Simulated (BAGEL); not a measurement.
# One shape, several levels: C2H3ClFSi− (SMILES C=C[Si-](F)Cl)

We compute a comparison of 4 runs (B3LYP/6-31G*, B3LYP/def2-SVP, PBE0/def2-SVP, RI-MP2/def2-SVP) of C2H3ClFSi−. 

The results are computed with BAGEL 1.2.2.

8 further runs of the same task are left out: 5 that didn't finish, 3 set aside as unsound or not needed.

### Step 1. The molecule

C2H3ClFSi−: 8 atoms, total charge -1, spin state singlet. SMILES: `C=C[Si-](F)Cl`. Geometry: relaxed at GFN2-xTB. This is one conformer, not always the lowest.

Bond lengths: C1–C2 1.326 Å, C2–Si3 1.892 Å, Si3–F4 1.693 Å, Si3–Cl5 2.264 Å, C1–H6 1.088 Å, C1–H7 1.080 Å, C2–H8 1.093 Å. Angles: C1–C2–Si3 125.3°, C2–Si3–F4 97.3°, C2–Si3–Cl5 99.8°, F4–Si3–Cl5 96.8°, C1–C2–H8 117.2°, Si3–C2–H8 115.8°, C2–C1–H6 123.9°, C2–C1–H7 120.8°, H6–C1–H7 115.2°.

### Step 2. A single-point energy at B3LYP/6-31G(d) (density fitting with qzvpp-jkfit, spherical functions) (run 1)

Contents of dft.json:

```json
{ "bagel" : [

{
  "title" : "molecule",
  "basis" : "6-31gs.json",
  "df_basis" : "qzvpp-jkfit",
  "angstrom" : "true",
  "geometry" : [
    { "atom" : "C", "xyz" : [    0.415330,    1.200260,    0.414760 ] },
    { "atom" : "C", "xyz" : [   -0.294380,    0.088130,    0.543630 ] },
    { "atom" : "Si", "xyz" : [   -0.964700,   -0.953790,   -0.885870 ] },
    { "atom" : "F", "xyz" : [   -0.816060,   -2.465290,   -0.137310 ] },
    { "atom" : "Cl", "xyz" : [    0.898890,   -1.102110,   -2.162180 ] },
    { "atom" : "H", "xyz" : [    0.636480,    1.877910,    1.236080 ] },
    { "atom" : "H", "xyz" : [    0.850410,    1.472710,   -0.535740 ] },
    { "atom" : "H", "xyz" : [   -0.725970,   -0.117840,    1.526620 ] }
  ]
},
{
  "title" : "ks",
  "xc_func" : "b3lyp",
  "charge" : -1
},
{
  "title" : "print",
  "file" : "orbitals.molden",
  "orbitals" : "true"
}

]}
```

The basis set 6-31G* is read from a file made from the Basis Set Exchange's data (not shown).

Run with:

```console
$ BAGEL_NUM_THREADS=1 BAGEL dft.json > dft.out
```

Output:

```text
* using 1 threads per process

  ===============================================================
  ===============================================================

  *** Geometry ***

  { "atom" : "C", "xyz" : [      0.784860,      2.268163,      0.783783 ] },
  { "atom" : "C", "xyz" : [     -0.556298,      0.166542,      1.027312 ] },
  { "atom" : "Si", "xyz" : [     -1.823019,     -1.802402,     -1.674052 ] },
[... 4 lines of this table left out ...]
  { "atom" : "H", "xyz" : [     -1.371884,     -0.222685,      2.884894 ] },

  Number of auxiliary basis functions:      537

  Since a DF basis is specified, we compute 2- and 3-index integrals:
    o Being stored without compression. Storage requirement is 0.030 GB

  Number of basis functions:       84
  Number of electrons      :       55

    * METHOD: MOLECULE                             0.28

  *** Kohn-Sham DFT ***

    * Removing 14960 points whose weight is below 1.00e-10
    * Grid points: 104288

  === Nuclear Repulsion ===
   257.9164236499

       - DIIS with orbital gradients will be used.

  === KS iteration (b3lyp / 6-31gs.json) ===
      0       -879.11867093          0.12498335           0.41
      1       -752.28965487          0.20819247           0.42
      2       -815.24612102          0.17933460           0.40
[... 18 lines of this table left out ...]
     21       -927.64370996          0.00000000           0.39
    * SCF iteration converged.

    * Permanent dipole moment:
           (   -0.264493,    -0.565278,    -0.802180) a.u.

    * METHOD: KS                                   9.15

    * METHOD: PRINT                                0.01

  ===============================================================
```

It took 9.9 s on 1 thread of Arm Neoverse V2, shared host; peak memory 0.45 GiB.

### Step 3. A single-point energy at B3LYP/def2-SVP (density fitting with qzvpp-jkfit) (run 2)

Contents of calc.json:

```json
{ "bagel" : [

{
  "title" : "molecule",
  "basis" : "svp",
  "df_basis" : "qzvpp-jkfit",
  "angstrom" : true,
  "geometry" : [
    { "atom" : "C", "xyz" : [    0.415330,    1.200260,    0.414760 ] },
    { "atom" : "C", "xyz" : [   -0.294380,    0.088130,    0.543630 ] },
    { "atom" : "Si", "xyz" : [   -0.964700,   -0.953790,   -0.885870 ] },
    { "atom" : "F", "xyz" : [   -0.816060,   -2.465290,   -0.137310 ] },
    { "atom" : "Cl", "xyz" : [    0.898890,   -1.102110,   -2.162180 ] },
    { "atom" : "H", "xyz" : [    0.636480,    1.877910,    1.236080 ] },
    { "atom" : "H", "xyz" : [    0.850410,    1.472710,   -0.535740 ] },
    { "atom" : "H", "xyz" : [   -0.725970,   -0.117840,    1.526620 ] }
  ]
},
{ "title" : "ks", "xc_func" : "b3lyp", "charge" : -1 },
{ "title" : "print", "file" : "orbitals.molden", "orbitals" : true }

]}
```

Run with:

```console
$ BAGEL_NUM_THREADS=1 BAGEL calc.json > calc.out
```

Output:

```text
* using 1 threads per process

  ===============================================================
  ===============================================================

  *** Geometry ***

  { "atom" : "C", "xyz" : [      0.784860,      2.268163,      0.783783 ] },
  { "atom" : "C", "xyz" : [     -0.556298,      0.166542,      1.027312 ] },
  { "atom" : "Si", "xyz" : [     -1.823019,     -1.802402,     -1.674052 ] },
[... 4 lines of this table left out ...]
  { "atom" : "H", "xyz" : [     -1.371884,     -0.222685,      2.884894 ] },

  Number of auxiliary basis functions:      537

  Since a DF basis is specified, we compute 2- and 3-index integrals:
    o Being stored without compression. Storage requirement is 0.037 GB

  Number of basis functions:       93
  Number of electrons      :       55

    * METHOD: MOLECULE                             0.26

  *** Kohn-Sham DFT ***

    * Removing 14960 points whose weight is below 1.00e-10
    * Grid points: 104288

  === Nuclear Repulsion ===
   257.9164236499

       - DIIS with orbital gradients will be used.

  === KS iteration (b3lyp / svp) ===
      0       -879.46426896          0.09733665           0.46
      1       -718.49336304          0.22012133           0.46
      2       -817.74412771          0.17942154           0.46
[... 18 lines of this table left out ...]
     21       -927.31259399          0.00000001           0.44
    * SCF iteration converged.

    * Permanent dipole moment:
           (   -0.361697,    -0.469860,    -0.555084) a.u.

    * METHOD: KS                                  10.35

    * METHOD: PRINT                                0.01

  ===============================================================
```

It took 11 s on 1 thread of Arm Neoverse V2, shared host; peak memory 0.48 GiB.

Run 3 isn't shown in full; the table further down has it.

### Step 4. The energy at RI-MP2/def2-SVP (density fitting with qzvpp-jkfit) (run 4)

Contents of mp2.json:

```json
{ "bagel" : [

{
  "title" : "molecule",
  "basis" : "svp",
  "df_basis" : "qzvpp-jkfit",
  "angstrom" : "true",
  "geometry" : [
    { "atom" : "C", "xyz" : [    0.415330,    1.200260,    0.414760 ] },
    { "atom" : "C", "xyz" : [   -0.294380,    0.088130,    0.543630 ] },
    { "atom" : "Si", "xyz" : [   -0.964700,   -0.953790,   -0.885870 ] },
    { "atom" : "F", "xyz" : [   -0.816060,   -2.465290,   -0.137310 ] },
    { "atom" : "Cl", "xyz" : [    0.898890,   -1.102110,   -2.162180 ] },
    { "atom" : "H", "xyz" : [    0.636480,    1.877910,    1.236080 ] },
    { "atom" : "H", "xyz" : [    0.850410,    1.472710,   -0.535740 ] },
    { "atom" : "H", "xyz" : [   -0.725970,   -0.117840,    1.526620 ] }
  ]
},
{ "title" : "hf", "charge" : -1 },
{ "title" : "mp2", "charge" : -1, "ncore" : 13 }

]}
```

Run with:

```console
$ BAGEL_NUM_THREADS=1 BAGEL mp2.json > mp2.out
```

Output:

```text
* using 1 threads per process

  ===============================================================
  ===============================================================

  *** Geometry ***

  { "atom" : "C", "xyz" : [      0.784860,      2.268163,      0.783783 ] },
  { "atom" : "C", "xyz" : [     -0.556298,      0.166542,      1.027312 ] },
  { "atom" : "Si", "xyz" : [     -1.823019,     -1.802402,     -1.674052 ] },
[... 4 lines of this table left out ...]
  { "atom" : "H", "xyz" : [     -1.371884,     -0.222685,      2.884894 ] },

[... 23 lines left out ...]
    * SCF iteration converged.
[... 1 line left out ...]
    * Permanent dipole moment:
[... 2 lines left out ...]
    * METHOD: HF                                   1.92

  *** RHF ***

  === Nuclear Repulsion ===
   257.9164236499

      * DIIS with orbital gradients will be used.

  === RHF iteration (svp) ===
      0       -925.06048938          0.00000000           0.11
    * SCF iteration converged.

    * Permanent dipole moment:
           (   -0.363197,    -0.695922,    -0.705274) a.u.

  === DF-MP2 calculation ===

    * freezing 13 orbitals
    * 3-index integral transformation done
    * assembly done

      MP2 correlation energy:   -0.6701990542      0.07

      MP2 total energy:       -925.7306884301

    * METHOD: MP2                                  0.31

  ===============================================================
```

It took 2.7 s on 1 thread of Arm Neoverse V2, shared host; peak memory 0.15 GiB.

### Step 5. All runs side by side

| run | level | frozen core orbitals | energy (Eh) | HOMO energy (eV) | LUMO energy (eV) | HOMO–LUMO gap (eV) | wall time |
| --- | --- | --- | --- | --- | --- | --- | --- |
| 1 | B3LYP/6-31G* (density fitting with qzvpp-jkfit, spherical functions) | – | -927.643710 | -0.09 | 4.41 | 4.50 | 9.9 s |
| 2 | B3LYP/def2-SVP (density fitting with qzvpp-jkfit) | – | -927.312594 | -0.01 | 4.33 | 4.34 | 11 s |
| 3 | PBE0/def2-SVP (density fitting with qzvpp-jkfit) | – | -926.816102 | -0.25 | 4.43 | 4.69 | 11 s |
| 4 | RI-MP2/def2-SVP (density fitting with qzvpp-jkfit) | 13 | -925.730688 | – | – | – | 2.7 s |

### Step 6. Results

| quantity | value |
| --- | --- |
| run 4: total energy | -925.73069 Eh |
| run 4: correlation energy (13 core orbitals frozen) | -670.2 mEh |

What this shows: Over runs 1, 2, 3 the HOMO–LUMO gap runs from 4.34 eV (B3LYP/def2-SVP) to 4.69 eV (PBE0/def2-SVP). The empty levels of an anion lie above zero and hang on the basis. Totals of different functionals can't be ranked against each other. All runs together took 34 s, the longest 11 s.
